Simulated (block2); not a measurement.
# CaBr (SMILES [Ca][Br]): DMRG/STO-3G

Aim: the energy change on altering one bond length of CaBr at DMRG/STO-3G, from 2 runs. 

The calculation is run with block2 0.5.4.

3 further runs of the same task are left out: 3 set aside as unsound or not needed. Runs told in other sessions of the task aren't counted.

## 1. The structure to begin with

CaBr has 2 atoms, charge 0, and is taken as a doublet. SMILES: `[Ca][Br]`. The coordinates come from a PBE0-D4/def2-TZVP relaxation.

Bond lengths: Ca1–Br2 2.596 Å.

## 2. The energy at DMRG/STO-3G

job.py

```python
import numpy as np
from pyscf import cc, dft, gto, mcscf, mp, scf
from pyblock2._pyscf.ao2mo import integrals as itg
from pyblock2.driver.core import DMRGDriver, SymmetryTypes

mol = gto.M(atom="""
Ca     0.00000000     0.00000000     0.03509221
Br     0.00000000     0.00000000     4.94000865
""", basis="sto-3g", unit="bohr", spin=1, verbose=4)
print("nao = %d" % (mol.nao))
mf = scf.ROHF(mol)
mf.conv_tol = 1e-10
mf.max_cycle = 200
mf.kernel()
if not mf.converged:
    mf = mf.newton().run(mf.mo_coeff, mf.mo_occ)
print(f"E(HF) = {mf.e_tot:.10f}")
# single-reference ladder for comparison
ref = scf.UHF(mol).run(mf.make_rdm1(), conv_tol=1e-10)
pt = mp.MP2(ref, frozen=14).run()
mycc = cc.CCSD(ref, frozen=14)
mycc.max_cycle = 150
mycc.kernel()
print(f"E(MP2) = {pt.e_tot:.10f}")
if mycc.converged:
    print("CCSD total energy = %.10f" % (mycc.e_tot))
    print(f"E(CCSD(T)) = {mycc.e_tot + mycc.ccsd_t():.10f}")
# a few density functionals on the same geometry and basis
ks = dft.UKS(mol, xc="bhandhlyp").set(conv_tol=1e-9, verbose=3).run(mf.make_rdm1())
if ks.converged:
    print("E(BHLYP) = %.8f" % (ks.e_tot))
ks = dft.UKS(mol, xc="tpss").set(conv_tol=1e-9, verbose=3).run(mf.make_rdm1())
if ks.converged:
    print(f"E(TPSS) = {ks.e_tot:.8f}")
ks = dft.UKS(mol, xc="m062x").set(conv_tol=1e-9, verbose=3).run(mf.make_rdm1())
if ks.converged:
    print(f"E(M06-2X) = {ks.e_tot:.8f}")
# CCSD natural orbitals
occ_no, mo = mcscf.addons.make_natural_orbitals(cc.CCSD(mf.to_uhf(), frozen=14).run())
mf.mo_coeff = mo
ncas, n_elec, spin, ecore, h1e, g2e, orb_sym = itg.get_rhf_integrals(mf, ncore=14, ncas=17, pg_symm=False, g2e_symm=1)
driver = DMRGDriver(scratch="./tmp", symm_type=SymmetryTypes.SU2, stack_mem=1500 << 20, n_threads=1)
# order the orbitals along the chain
idx = driver.orbital_reordering(h1e, g2e, method="gaopt")
print("orbital order:", idx.tolist())
h1e = h1e[np.ix_(idx, idx)]
g2e = g2e[np.ix_(idx, idx, idx, idx)]
orb_sym = np.array(orb_sym)[idx]
driver.initialize_system(n_sites=ncas, n_elec=n_elec, spin=spin, orb_sym=orb_sym)
mpo = driver.get_qc_mpo(h1e=h1e, g2e=g2e, ecore=ecore, iprint=0)
ket = driver.get_random_mps(tag="GS", bond_dim=75, nroots=1)
bond_dims = [75] * 3 + [112] * 3 + [150] * 3
noises = [0.0001] * 3 + [0.0001] * 3 + [1e-05] * 3 + [0]
thrds = [1e-07] * 9
e = driver.dmrg(mpo, ket, n_sweeps=15, tol=1e-06, bond_dims=bond_dims, noises=noises, thrds=thrds, iprint=2)
ms, dws, es = driver.get_dmrg_results()
print("discarded weight = %.3e" % (dws[-1]))
print("E(final) = %.10f" % (e))
dm1 = driver.get_1pdm(ket)
print("natural occupations =", np.round(np.linalg.eigvalsh(dm1)[::-1], 5).tolist())
c_act = mf.mo_coeff[:, 14:31][:, idx]
dm_ao = c_act @ dm1 @ c_act.T + 2 * mf.mo_coeff[:, :14] @ mf.mo_coeff[:, :14].T
print("dipole moment (debye) =", np.round(scf.hf.dip_moment(mol, dm_ao, verbose=0), 4).tolist())
print("max block entropy = %.4f" % (max(driver.get_bipartite_entanglement(ket))))
csf, coef = driver.get_csf_coefficients(ket, cutoff=0.08, iprint=1)
print("leading coefficient squared = %.4f" % (np.max(np.abs(coef)) ** 2))
# exact diagonalisation in the same space
ci = mcscf.CASCI(mf, 17, (14, 13))
ci.fix_spin_(ss=0.75)
ci.fcisolver.conv_tol = 1e-10
ci.fcisolver.max_cycle = 200
ci.kernel()
print("E(FCI) = %.10f" % (ci.e_tot))
```

On the command line:

```sh
$ python job.py
```

What it wrote:

```text
[INPUT] verbose = 4
[INPUT] num. atoms = 2
[INPUT] num. electrons = 55
[INPUT] charge = 0
[INPUT] spin (= nelec alpha-beta = 2S) = 1
[INPUT] symmetry False subgroup None
[INPUT] Mole.unit = bohr
[INPUT] Symbol           X                Y                Z      unit          X                Y                Z       unit  Magmom
[INPUT]  1 Ca     0.000000000000   0.000000000000   0.018569997813 AA    0.000000000000   0.000000000000   0.035092210000 Bohr   0.0
[INPUT]  2 Br     0.000000000000   0.000000000000   2.614139999328 AA    0.000000000000   0.000000000000   4.940008650000 Bohr   0.0

nuclear repulsion = 142.71395008719
number of shells = 15
number of NR pGTOs = 93
number of NR cGTOs = 31
basis = sto-3g
ecp = {}
CPU time:         0.39
nao = 31

******** <class 'pyscf.scf.rohf.ROHF'> ********
method = ROHF
initial guess = minao
damping factor = 0
level_shift factor = 0
DIIS = <class 'pyscf.scf.diis.CDIIS'>
diis_start_cycle = 1
diis_space = 8
diis_damp = 0
SCF conv_tol = 1e-10
SCF conv_tol_grad = None
SCF max_cycles = 200
direct_scf = True
direct_scf_tol = 1e-13
chkfile to save SCF result = tmpzwuct022
max_memory 1800 MB (current use 144 MB)
num. doubly occ = 27  num. singly occ = 1
Set gradient conv threshold to 1e-05
init E= -3210.45353369868
  HOMO = -0.204287134480764  LUMO = 0.0736759297347825  gap/eV = 7.56376
[... 165 lines left out ...]
Init t2, MP2 energy = -0.0134122137700107
[... 78 lines left out ...]
 <-- Site =   10-  11 .. Mmps =   75 Ndav =   2 E =  -3214.6476742300 Error = 2.71e-12 FLOPS = 4.09e+09 Tdav = 0.02 T = 0.14
[... 31 lines left out ...]
 --> Site =   12-  13 .. Mmps =   75 Ndav =   1 E =  -3214.7151676514 Error = 3.63e-13 FLOPS = 2.54e+09 Tdav = 0.00 T = 0.05
[... 40 lines left out ...]
 --> Site =    3-   4 .. Mmps =  112 Ndav =   2 E =  -3214.7151840864 Error = 7.68e-10 FLOPS = 3.89e+09 Tdav = 0.02 T = 0.11
[... 31 lines left out ...]
 <-- Site =    5-   6 .. Mmps =  112 Ndav =   3 E =  -3214.7151885903 Error = 7.35e-07 FLOPS = 4.68e+09 Tdav = 0.19 T = 0.46
[... 40 lines left out ...]
 <-- Site =   14-  15 .. Mmps =   10 Ndav =   1 E =  -3214.7151905203 Error = 0.00e+00 FLOPS = 1.55e+09 Tdav = 0.00 T = 0.05
[... 31 lines left out ...]
 --> Site =    8-   9 .. Mmps =  150 Ndav =   1 E =  -3214.7151910117 Error = 1.29e-10 FLOPS = 4.73e+09 Tdav = 0.15 T = 1.57
[... 26 lines left out ...]
 <-- Site =    5-   6 .. Mmps =  150 Ndav =   2 E =  -3214.7151913450 Error = 4.56e-08 FLOPS = 4.79e+09 Tdav = 0.25 T = 0.59
 <-- Site =    4-   5 .. Mmps =  150 Ndav =   2 E =  -3214.7151912145 Error = 7.93e-09 FLOPS = 4.60e+09 Tdav = 0.14 T = 0.41
 <-- Site =    3-   4 .. Mmps =  150 Ndav =   1 E =  -3214.7151911717 Error = 1.04e-18 FLOPS = 4.12e+09 Tdav = 0.02 T = 0.17
 <-- Site =    2-   3 .. Mmps =   72 Ndav =   1 E =  -3214.7151911717 Error = 9.23e-20 FLOPS = 3.11e+09 Tdav = 0.01 T = 0.10
 <-- Site =    1-   2 .. Mmps =   22 Ndav =   1 E =  -3214.7151911717 Error = 6.41e-20 FLOPS = 1.45e+09 Tdav = 0.00 T = 0.04
 <-- Site =    0-   1 .. Mmps =    8 Ndav =   1 E =  -3214.7151911717 Error = 1.61e-20 FLOPS = 1.45e+08 Tdav = 0.00 T = 0.01
[... 3 lines left out ...]
 | Tread = 0.041 | Twrite = 0.030 | Tfpread = 0.040 | Tfpwrite = 0.028 | Tmporead = 0.000
 | data = 33.8 MB | cpsd = 25.2 MB | Tasync = 0.000
 | Trot = 0.260 | Tctr = 0.000 | Tint = 0.001 | Tmid = 0.000 | Tdctr = 0.002 | Tdiag = 0.018 | Tinfo = 0.011
 | Teff = 4.112 | Tprt = 0.000 | Teig = 1.293 | Tblk = 5.478 | Tmve = 0.304 | Tdm = 0.002 | Tsplt = 0.025 | Tsvd = 0.000 | Torth = 0.000

discarded weight = 4.561e-08
E(final) = -3214.7151913450
natural occupations = [2.0, 2.0, 2.0, 2.0, 2.0, 1.99986, 1.99961, 1.99923, 1.99888, 1.99888, 1.98946, 1.98946, 1.97386, 0.99914, 0.01758, 0.01703, 0.01703]
dipole moment (debye) = [0.0, -0.0, -3.1085]
max block entropy = 0.2049
DTRIE T =      0.001
Number of CSF =          1 (cutoff =      0.08)
Sum of weights of included CSF =    0.969115366693433

CSF          0 222200-0222222222  =    0.984436573220151
leading coefficient squared = 0.9691

******** <class 'pyscf.mcscf.casci.CASCI'> ********
CAS (14e+13e, 17o), ncore = 14, nvir = 0
natorb = False
canonicalization = True
sorting_mo_energy = False
max_memory 1800 MB (current use 338 MB)
******** <class 'pyscf.fci.addons.SpinPenaltyFCISolver'> ********
max. cycles = 200
conv_tol = 1e-10
davidson only = True
linear dependence = 1e-12
level shift = 0.001
max iter space = 12
max_memory 1800 MB
nroots = 1
pspace_size = 400
spin = None
Density matrix diagonal elements [1.99999988 1.99999988 1.99999946 1.99999946 1.99999886 1.99985816
 1.99959688 1.99922291 1.99888016 1.99888016 1.98945517 1.98945517
 1.97385514 0.99909434 0.01764238 0.01703099 0.01703099]
CASCI converged
CASCI E = -3214.71519150821  E(CI) = -220.838746995022  S^2 = 0.7500000
E(FCI) = -3214.7151915082
```

It took 3.2 min on 1 thread of Arm Neoverse V2, shared host; peak memory 0.63 GiB.

## 3. The distorted shape: a single-point energy at DMRG/STO-3G

run_dmrg.py

```python
import numpy as np
from pyscf import cc, dft, gto, lo, mcscf, mp, scf
from pyblock2._pyscf.ao2mo import integrals as itg
from pyblock2.driver.core import DMRGDriver, SymmetryTypes

geom = [
    ("Ca", (0.000000, -0.000000, -3.096160)),
    ("Br", (-0.000000, 0.000000, 2.614140)),
]
mol = gto.M(
    atom=geom,
    basis="sto-3g",
    charge=0,
    spin=1,
    verbose=4,
    max_memory=2000,
)
print("basis functions = %d" % (mol.nao))
mf = scf.ROHF(mol)
mf.conv_tol = 1e-10
mf.max_cycle = 200
mf.kernel()
if not mf.converged:
    mf = mf.newton().run(mf.mo_coeff, mf.mo_occ)
print("E(SCF) = %.10f" % (mf.e_tot))
# single-reference ladder for comparison
ref = scf.UHF(mol).run(mf.make_rdm1(), conv_tol=1e-10)
pt = mp.MP2(ref, frozen=14).run()
mycc = cc.CCSD(ref, frozen=14)
mycc.max_cycle = 150
mycc.kernel()
print("E(MP2) = %.10f" % (pt.e_tot))
if mycc.converged:
    print(f"E(CCSD) = {mycc.e_tot:.10f}")
    print("CCSD(T) total energy = %.10f" % (mycc.e_tot + mycc.ccsd_t()))
# a few density functionals on the same geometry and basis
ks = dft.UKS(mol, xc="bhandhlyp").set(conv_tol=1e-9, verbose=3).run(mf.make_rdm1())
if ks.converged:
    print(f"E(BHLYP) = {ks.e_tot:.8f}")
ks = dft.UKS(mol, xc="tpss").set(conv_tol=1e-9, verbose=3).run(mf.make_rdm1())
if ks.converged:
    print(f"E(TPSS) = {ks.e_tot:.8f}")
ks = dft.UKS(mol, xc="m062x").set(conv_tol=1e-9, verbose=3).run(mf.make_rdm1())
if ks.converged:
    print(f"E(M06-2X) = {ks.e_tot:.8f}")
# split localisation
mo = mf.mo_coeff.copy()
for a, b in ((14, 27), (28, 31)):
    if b - a > 1:
        mo[:, a:b] = lo.Boys(mol, mo[:, a:b]).kernel()
mf.mo_coeff = mo
ncas, n_elec, spin, ecore, h1e, g2e, orb_sym = itg.get_rhf_integrals(mf, ncore=14, ncas=17, pg_symm=False, g2e_symm=1)
drv = DMRGDriver(scratch="./tmp", symm_type=SymmetryTypes.SU2, stack_mem=1500 << 20, n_threads=1)
# order the orbitals along the chain
idx = drv.orbital_reordering(h1e, g2e, method="fiedler")
print("orbital order:", idx.tolist())
h1e = h1e[np.ix_(idx, idx)]
g2e = g2e[np.ix_(idx, idx, idx, idx)]
orb_sym = np.array(orb_sym)[idx]
drv.initialize_system(n_sites=ncas, n_elec=n_elec, spin=spin, orb_sym=orb_sym)
mpo = drv.get_qc_mpo(h1e=h1e, g2e=g2e, ecore=ecore, iprint=1)
occs = np.array([1.7] * 13 + [1.0] * 1 + [0.3] * 3)[idx]
mps = drv.get_random_mps(tag="GS", bond_dim=18, nroots=1, occs=occs)
bond_dims = [18] * 3 + [37] * 3 + [75] * 3 + [150] * 3
noises = [0.001] * 3 + [0.0001] * 3 + [0.0001] * 3 + [1e-05] * 3 + [0]
thrds = [1e-09] * 12
e = drv.dmrg(mpo, mps, n_sweeps=18, tol=1e-06, bond_dims=bond_dims, noises=noises, thrds=thrds, iprint=2)
ms, dws, es = drv.get_dmrg_results()
print("discarded weight = %.3e" % (dws[-1]))
print(f"E(final) = {e:.10f}")
dm1 = drv.get_1pdm(mps)
print("occupation numbers =", np.round(np.linalg.eigvalsh(dm1)[::-1], 5).tolist())
c_act = mf.mo_coeff[:, 14:31][:, idx]
dm_ao = c_act @ dm1 @ c_act.T + 2 * mf.mo_coeff[:, :14] @ mf.mo_coeff[:, :14].T
print("dipole moment (debye) =", np.round(scf.hf.dip_moment(mol, dm_ao, verbose=0), 4).tolist())
print(f"max block entropy = {max(drv.get_bipartite_entanglement(mps)):.4f}")
# FCI check
ci = mcscf.CASCI(mf, 17, (14, 13))
ci.fix_spin_(ss=0.75)
ci.fcisolver.conv_tol = 1e-10
ci.fcisolver.max_cycle = 200
ci.kernel()
print("E(FCI) = %.10f" % (ci.e_tot))
```

On the command line:

```sh
$ python run_dmrg.py
```

What it wrote:

```text
[INPUT] verbose = 4
[INPUT] num. atoms = 2
[INPUT] num. electrons = 55
[INPUT] charge = 0
[INPUT] spin (= nelec alpha-beta = 2S) = 1
[INPUT] symmetry False subgroup None
[INPUT] Mole.unit = angstrom
[INPUT] Symbol           X                Y                Z      unit          X                Y                Z       unit  Magmom
[INPUT]  1 Ca     0.000000000000   0.000000000000  -3.096160000000 AA    0.000000000000   0.000000000000  -5.850894437833 Bohr   0.0
[INPUT]  2 Br     0.000000000000   0.000000000000   2.614140000000 AA    0.000000000000   0.000000000000   4.940008651271 Bohr   0.0

nuclear repulsion = 64.8694547824107
number of shells = 15
number of NR pGTOs = 93
number of NR cGTOs = 31
basis = sto-3g
ecp = {}
CPU time:         0.40
basis functions = 31

******** <class 'pyscf.scf.rohf.ROHF'> ********
method = ROHF
initial guess = minao
damping factor = 0
level_shift factor = 0
DIIS = <class 'pyscf.scf.diis.CDIIS'>
diis_start_cycle = 1
diis_space = 8
diis_damp = 0
SCF conv_tol = 1e-10
SCF conv_tol_grad = None
SCF max_cycles = 200
direct_scf = True
direct_scf_tol = 1e-13
chkfile to save SCF result = tmpotfma91f
max_memory 2000 MB (current use 144 MB)
num. doubly occ = 27  num. singly occ = 1
Set gradient conv threshold to 1e-05
init E= -3210.11469297349
  HOMO = -0.23389194064267  LUMO = 0.104262882936255  gap/eV = 9.20166
[... 578 lines left out ...]
WARN: HOMO -0.0777943832951335 >= LUMO -0.0792206849743143
[... 158 lines left out ...]
 --> Site =   15-  16 .. Mmps =   15 Ndav =   1 E =  -3214.6465850448 Error = 5.38e-21 FLOPS = 5.29e+07 Tdav = 0.00 T = 0.00
[... 49 lines left out ...]
 --> Site =   15-  16 .. Mmps =   11 Ndav =   1 E =  -3214.6583242007 Error = 7.46e-21 FLOPS = 6.20e+07 Tdav = 0.00 T = 0.00
[... 49 lines left out ...]
 --> Site =   15-  16 .. Mmps =   11 Ndav =   1 E =  -3214.6586057069 Error = 7.19e-21 FLOPS = 1.74e+08 Tdav = 0.00 T = 0.00
[... 49 lines left out ...]
 --> Site =   15-  16 .. Mmps =   22 Ndav =   1 E =  -3214.6586091414 Error = 3.85e-20 FLOPS = 3.14e+08 Tdav = 0.00 T = 0.00
[... 49 lines left out ...]
 --> Site =   15-  16 .. Mmps =   22 Ndav =   1 E =  -3214.6586091513 Error = 3.83e-20 FLOPS = 3.30e+08 Tdav = 0.00 T = 0.01
[... 49 lines left out ...]
 --> Site =   15-  16 .. Mmps =   19 Ndav =   1 E =  -3214.6586095735 Error = 4.49e-21 FLOPS = 3.83e+08 Tdav = 0.00 T = 0.01
[... 44 lines left out ...]
 --> Site =   10-  11 .. Mmps =  107 Ndav =   1 E =  -3214.6586095741 Error = 2.30e-20 FLOPS = 3.90e+09 Tdav = 0.02 T = 0.24
 --> Site =   11-  12 .. Mmps =   68 Ndav =   1 E =  -3214.6586095741 Error = 4.81e-20 FLOPS = 3.48e+09 Tdav = 0.01 T = 0.13
 --> Site =   12-  13 .. Mmps =   46 Ndav =   1 E =  -3214.6586095741 Error = 1.30e-20 FLOPS = 2.61e+09 Tdav = 0.00 T = 0.05
 --> Site =   13-  14 .. Mmps =   23 Ndav =   1 E =  -3214.6586095741 Error = 5.08e-23 FLOPS = 1.55e+09 Tdav = 0.00 T = 0.02
 --> Site =   14-  15 .. Mmps =   10 Ndav =   1 E =  -3214.6586095741 Error = 5.22e-25 FLOPS = 4.12e+08 Tdav = 0.00 T = 0.01
 --> Site =   15-  16 .. Mmps =    3 Ndav =   1 E =  -3214.6586095741 Error = 4.78e-24 FLOPS = 2.51e+07 Tdav = 0.00 T = 0.00
[... 8 lines left out ...]
discarded weight = 2.665e-16
E(final) = -3214.6586095741
occupation numbers = [2.0, 2.0, 2.0, 2.0, 2.0, 2.0, 2.0, 1.99999, 1.99996, 1.99888, 1.99888, 1.99888, 1.86527, 1.00001, 0.04612, 0.04608, 0.04593]
dipole moment (debye) = [0.0011, 0.0015, 0.0237]
max block entropy = 0.2742

******** <class 'pyscf.mcscf.casci.CASCI'> ********
CAS (14e+13e, 17o), ncore = 14, nvir = 0
natorb = False
canonicalization = True
sorting_mo_energy = False
max_memory 2000 MB (current use 340 MB)
******** <class 'pyscf.fci.addons.SpinPenaltyFCISolver'> ********
max. cycles = 200
conv_tol = 1e-10
davidson only = True
linear dependence = 1e-12
level shift = 0.001
max iter space = 12
max_memory 2000 MB
nroots = 1
pspace_size = 400
spin = None
Density matrix diagonal elements [2.         2.         2.         2.         2.         1.97286742
 1.99887063 1.9988712  1.99887082 1.99999921 1.99999024 1.99999921
 1.89236506 1.00000999 0.04612708 0.04608508 0.04594406]
CASCI converged
CASCI E = -3214.65860965284  E(CI) = -201.854356293423  S^2 = 0.7500000
E(FCI) = -3214.6586096528
```

Wall time 2.6 min (1 thread of Arm Neoverse V2, shared host); peak memory 0.66 GiB.

## 4. Results

Level: DMRG/STO-3G, 14 core orbitals frozen.

| quantity | value |
| --- | --- |
| run 1, DMRG/STO-3G: total energy | -3214.71519 Eh |
| run 1, DMRG/STO-3G: dipole moment (of the density that the program reports) | 3.11 D |
| distorted shape: total energy | -3214.65861 Eh |
| distorted shape: dipole moment (of the density that the program reports) | 0.02 D |
| energy change with the Ca1–Br2 bond stretched from 2.596 to 5.710 Å | 1.540 eV |

**Reading.** With the Ca1–Br2 bond stretched from 2.596 to 5.710 Å the energy rises by 1.54 eV (36 kcal/mol). The first shape isn't relaxed at this level, so the change isn't measured from a minimum. The minimal basis adds a large error of its own.
